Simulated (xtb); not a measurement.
# [CoCl4]− (SMILES [Cl][Co-]([Cl])([Cl])[Cl]) at GFN1-xTB, part 2 of 2

xtb 6.7.1. The steps go on from the part before.

### 3 Quartet neutral CoCl4, same level

Input file xcontrol:

```
$chrg 0
$spin 3
$end
```

Input file geom.xyz:

```xyz
5

Co     0.00062    -0.00043     0.00031
Cl     0.00962    -0.01656     2.16966
Cl     2.04201     0.01063    -0.73353
Cl    -1.02993     1.77375    -0.70414
Cl    -1.02232    -1.76739    -0.73231
```

On the command line:

```sh
xtb geom.xyz --gfn 1 --input xcontrol --grad --json | tee run.log
```

The log of the run:

```text
* xtb version 6.7.1
   ID    Z sym.   atoms
    1   27 Co     1
    2   17 Cl     2-5

           -------------------------------------------------
          |                Calculation Setup                |
           -------------------------------------------------

          program call               : xtb geom.xyz --gfn 1 --input xcontrol --grad --json
          coordinate file            : geom.xyz
          omp threads                :                     1

           -------------------------------------------------
          |                 G F N 1 - x T B                 |
           -------------------------------------------------

      * Hamiltonian:
        H0-scaling (s, p, d)           1.850000    2.250000    2.000000
        zeta-weighting                 0.000000
      * Dispersion:
        s8                             2.400000
        a1                             0.630000
        a2                             5.000000
        s9                             0.000000
      * Repulsion:
        kExp                           1.500000
        rExp                           1.000000
      * Coulomb:
        alpha                          2.000000
        third order                    atomic
        anisotropic                    false
      * Halogen bond correction:
        rad-scale                      1.300000
        damping                        0.440000

          ...................................................
          :                      SETUP                      :
          :.................................................:
          :  # basis functions                  50          :
          :  # atomic orbitals                  45          :
          :  # shells                           15          :
          :  # electrons                        37          :
          :  # halogen bonds                     0          :
          :  max. iterations                   250          :
          :  Hamiltonian                  GFN1-xTB          :
          :  restarted?                      false          :
          :  GBSA solvation                  false          :
          :  PC potential                    false          :
          :  electronic temp.          300.0000000     K    :
          :  accuracy                    1.0000000          :
          :  -> integral cutoff          0.2500000E+02      :
          :  -> integral neglect         0.1000000E-07      :
          :  -> SCF convergence          0.1000000E-05 Eh   :
          :  -> wf. convergence          0.2000000E-04 e    :
          :  Broyden damping             0.4000000          :
          :  net charge                          0          :
          :  unpaired electrons                  3          :
          ...................................................

 iter      E             dE          RMSdq      gap      omega  full diag
   1    -20.4557099 -0.204557E+02  0.105E+01    0.00       0.0  T
   2    -20.2361514  0.219558E+00  0.791E+00    0.00       1.0  T
   3    -20.1407529  0.953985E-01  0.110E+01    0.00       1.0  T
   4    -20.4950035 -0.354251E+00  0.162E-01    0.00       1.0  T
   5    -20.4951585 -0.154982E-03  0.194E-01    0.00       1.0  T
   6    -20.4952170 -0.585669E-04  0.327E-02    0.00       1.4  T
   7    -20.4952111  0.595353E-05  0.544E-02    0.00       1.0  T
   8    -20.4952223 -0.112836E-04  0.289E-03    0.00      15.5  T
   9    -20.4952224 -0.312474E-07  0.151E-04    0.00     295.6  T
  10    -20.4952224 -0.513154E-10  0.888E-05    0.00     503.5  T

   *** convergence criteria satisfied after 10 iterations ***

         #    Occupation            Energy/Eh            Energy/eV
      -------------------------------------------------------------
         1        2.0000           -0.9488045             -25.8183
       ...           ...                  ...                  ...
        14        2.0000           -0.4925588             -13.4032
        15        2.0000           -0.4925558             -13.4031
        16        2.0000           -0.4925504             -13.4030
        17        1.5002           -0.4670548             -12.7092
        18        1.4998           -0.4670533             -12.7092
        19        0.6710           -0.4424333             -12.0392
        20        0.6659           -0.4424115             -12.0386 (HOMO)
        21        0.6631           -0.4423996             -12.0383 (LUMO)
        22                         -0.1082645              -2.9460
        23                         -0.0831133              -2.2616
        24                         -0.0830985              -2.2612
        25                         -0.0830882              -2.2609
       ...                                ...                  ...
        45                          0.4866717              13.2430
      -------------------------------------------------------------
                  HL-Gap            0.0000119 Eh            0.0003 eV
             Fermi-level           -0.4544052 Eh          -12.3650 eV

 SCC (total)                   0 d,  0 h,  0 min,  0.016 sec
 SCC setup                      ...        0 min,  0.000 sec (  0.553%)
 Dispersion                     ...        0 min,  0.000 sec (  0.172%)
 classical contributions        ...        0 min,  0.000 sec (  0.079%)
 integral evaluation            ...        0 min,  0.004 sec ( 24.823%)
 iterations                     ...        0 min,  0.005 sec ( 31.063%)
 molecular gradient             ...        0 min,  0.007 sec ( 41.721%)
 printout                       ...        0 min,  0.000 sec (  1.508%)

         :::::::::::::::::::::::::::::::::::::::::::::::::::::
         ::                     SUMMARY                     ::
         :::::::::::::::::::::::::::::::::::::::::::::::::::::
         :: total energy             -20.488405723928 Eh    ::
         :: gradient norm              0.043215268508 Eh/a0 ::
         :: HOMO-LUMO gap              0.000323692762 eV    ::
         ::.................................................::
         :: SCC energy               -20.495222379451 Eh    ::
         :: -> electrostatic           0.021162234939 Eh    ::
         :: repulsion energy           0.009934761557 Eh    ::
         :: dispersion energy         -0.003118106035 Eh    ::
         :: halogen bond corr.         0.000000000000 Eh    ::
         :: add. restraining           0.000000000000 Eh    ::
         :: total charge              -0.000000000010 e     ::
         :::::::::::::::::::::::::::::::::::::::::::::::::::::

           -------------------------------------------------
          |                Property Printout                |
           -------------------------------------------------

    * Orbital Energies and Occupations

         #    Occupation            Energy/Eh            Energy/eV
      -------------------------------------------------------------
         1        2.0000           -0.9488045             -25.8183
       ...           ...                  ...                  ...
         8        2.0000           -0.5269141             -14.3381
         9        2.0000           -0.5203419             -14.1592
        10        2.0000           -0.5203272             -14.1588
        11        2.0000           -0.5203077             -14.1583
        12        2.0000           -0.5184459             -14.1076
        13        2.0000           -0.5184422             -14.1075
        14        2.0000           -0.4925588             -13.4032
        15        2.0000           -0.4925558             -13.4031
        16        2.0000           -0.4925504             -13.4030
        17        1.5002           -0.4670548             -12.7092
        18        1.4998           -0.4670533             -12.7092
        19        0.6710           -0.4424333             -12.0392
        20        0.6659           -0.4424115             -12.0386 (HOMO)
        21        0.6631           -0.4423996             -12.0383 (LUMO)
        22                         -0.1082645              -2.9460
        23                         -0.0831133              -2.2616
        24                         -0.0830985              -2.2612
        25                         -0.0830882              -2.2609
        26                         -0.0738091              -2.0084
        27                         -0.0737953              -2.0081
        28                         -0.0737825              -2.0077
        29                         -0.0730414              -1.9876
        30                         -0.0730391              -1.9875
        31                         -0.0726886              -1.9780
       ...                                ...                  ...
        45                          0.4866717              13.2430
      -------------------------------------------------------------
                  HL-Gap            0.0000119 Eh            0.0003 eV
             Fermi-level           -0.4544052 Eh          -12.3650 eV

  Mulliken/CM5 charges         n(s)   n(p)   n(d)
     1Co    0.23270  0.41506   0.281  1.082  7.404
     2Cl   -0.05829 -0.10387   1.903  5.167 -0.012
     3Cl   -0.05826 -0.10385   1.903  5.167 -0.012
     4Cl   -0.05806 -0.10365   1.903  5.167 -0.012
     5Cl   -0.05808 -0.10369   1.903  5.167 -0.012

Wiberg/Mayer (AO) data.
largest (>0.10) Wiberg bond orders for each atom

 ---------------------------------------------------------------------------
     #   Z sym  total        # sym  WBO       # sym  WBO       # sym  WBO
 ---------------------------------------------------------------------------
     1  27 Co   4.101 --     3 Cl   1.025     5 Cl   1.025     2 Cl   1.025
                             4 Cl   1.025
     2  17 Cl   1.220 --     1 Co   1.025
     3  17 Cl   1.220 --     1 Co   1.025
     4  17 Cl   1.220 --     1 Co   1.025
     5  17 Cl   1.220 --     1 Co   1.025
 ---------------------------------------------------------------------------

Topologies differ in total number of bonds
Writing topology from bond orders to xtbtopo.mol

 dipole moment from electron density (au)
     X       Y       Z
   0.0009  -0.0008   0.0003  total (Debye):    0.003

           -------------------------------------------------
          | TOTAL ENERGY              -20.488405723928 Eh   |
          | GRADIENT NORM               0.043215268508 Eh/α |
          | HOMO-LUMO GAP               0.000323692762 eV   |
           -------------------------------------------------

------------------------------------------------------------------------
------------------------------------------------------------------------
 total:
 * wall-time:     0 d,  0 h,  0 min,  0.026 sec
 *  cpu-time:     0 d,  0 h,  0 min,  0.026 sec
 * ratio c/w:     0.999 speedup
 SCF:
 * wall-time:     0 d,  0 h,  0 min,  0.016 sec
 *  cpu-time:     0 d,  0 h,  0 min,  0.016 sec
 * ratio c/w:     1.000 speedup
```

Standard error:

```text
normal termination of xtb
```

Wall time 0.056 s (1 thread of Intel Xeon Platinum 8259CL at 2.50GHz (Skylake/Cascade Lake), shared host).

### 4 Results

This closing draws on all 2 parts.

At GFN1-xTB:

| quantity | value |
| --- | --- |
| quintet [CoCl4]−: total energy | -20.84354 Eh |
| quintet [CoCl4]−: HOMO energy (partly filled) | -7.41 eV |
| quintet [CoCl4]−: LUMO energy | 1.99 eV |
| quintet [CoCl4]−: dispersion energy | -8.19 kJ/mol |
| quintet [CoCl4]−: largest force on an atom | 0.105 eV/Å |
| quartet neutral CoCl4: total energy | -20.48841 Eh |
| quartet neutral CoCl4: dipole moment | 0.00 D |
| quartet neutral CoCl4: HOMO energy (partly filled) | -12.04 eV |
| quartet neutral CoCl4: LUMO energy | -12.04 eV |
| quartet neutral CoCl4: dispersion energy | -8.19 kJ/mol |
| quartet neutral CoCl4: largest force on an atom | 1.113 eV/Å |
| vertical detachment energy (to the quartet neutral) | 9.664 eV |

In words: Removing an electron at fixed nuclei costs 9.66 eV (223 kcal/mol). No empirical shift is applied, and without it xTB methods put this difference several eV too high. Mulliken charges (quartet neutral CoCl4) run from -0.06 on Cl2 to +0.23 on Co1.
